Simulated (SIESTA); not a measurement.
The system is Al2Cl.

```xyz
3
Lattice="0.0000 3.1587 3.1587 3.1587 0.0000 3.1587 3.1587 3.1587 0.0000" Properties=species:S:1:pos:R:3 pbc="T T T"
Al    1.5793    1.5793    1.5793
Al    4.7380    4.7380    4.7380
Cl    0.0000    0.0000    0.0000
```

The cell was built by a generator and needn't be a form met in nature.

| Item | Value |
| --- | --- |
| Program | SIESTA 5.4.2 |
| Task | relaxation of cell and atoms |
| Functional | LDA |
| Potentials or basis | PseudoDojo 0.4 standard (LDA files) |
| Basis | TZP (energy shift 0.002 Ry; radii capped at 9.5 bohr) |
| Grid cutoff | 800 Ry |
| Energy shift | 0.002 Ry |
| k mesh | 5 × 5 × 5 |
| Occupations | fermi-dirac, width 0.05 eV |
| Spin | no spin polarisation |

At the start: pressure 7.4 GPa; volume 21.01 Å³/atom.

Question: How do energy, volume and symmetry change on relaxing?

Answer: Over 7 steps the energy falls by 99.1 meV/atom and the volume is 25.88 Å³/atom (+23.2 %); space group Fm-3m (No. 225, to 0.05 Å).

The path:
```csv
step,energy change (eV),largest force (eV/Å),pressure (GPa),volume (Å³)
1,0.0000,0.0000,7.45,63.03
2,-0.0962,0.0000,5.94,65.24
3,-0.2063,0.0000,3.60,68.88
4,-0.2723,0.0000,1.71,72.97
5,-0.2971,0.0000,0.13,77.22
6,-0.2820,0.0000,-1.17,81.63
7,-0.2973,0.0000,-0.01,77.65
```

Final structure:
```cif
data_structure
_symmetry_space_group_name_H-M 'P 1'
_symmetry_Int_Tables_number 1
_cell_length_a 4.7886
_cell_length_b 4.7886
_cell_length_c 4.7886
_cell_angle_alpha 60.000
_cell_angle_beta 60.000
_cell_angle_gamma 60.000
_cell_volume 77.65
loop_
_atom_site_label
_atom_site_type_symbol
_atom_site_fract_x
_atom_site_fract_y
_atom_site_fract_z
_atom_site_occupancy
Al1 Al 0.25000 0.25000 0.25000 1
Al2 Al 0.75000 0.75000 0.75000 1
Cl1 Cl 0.00000 0.00000 0.00000 1
```

Caveat: the volume moved by over 15 %; the basis of atomic orbitals isn't converged, which shifts pressures, moduli and gaps; an odd number of electrons without spin polarisation forces a metal; a magnetic or distorted state may lie lower.

Cost: the LDA cell relaxation behind this (3 atoms in its input) took 13 min (wall time) on one thread of Arm Neoverse V1. The command was `siesta < Al2Cl.fdf > Al2Cl.out 2>&1`. The host was shared with other jobs.
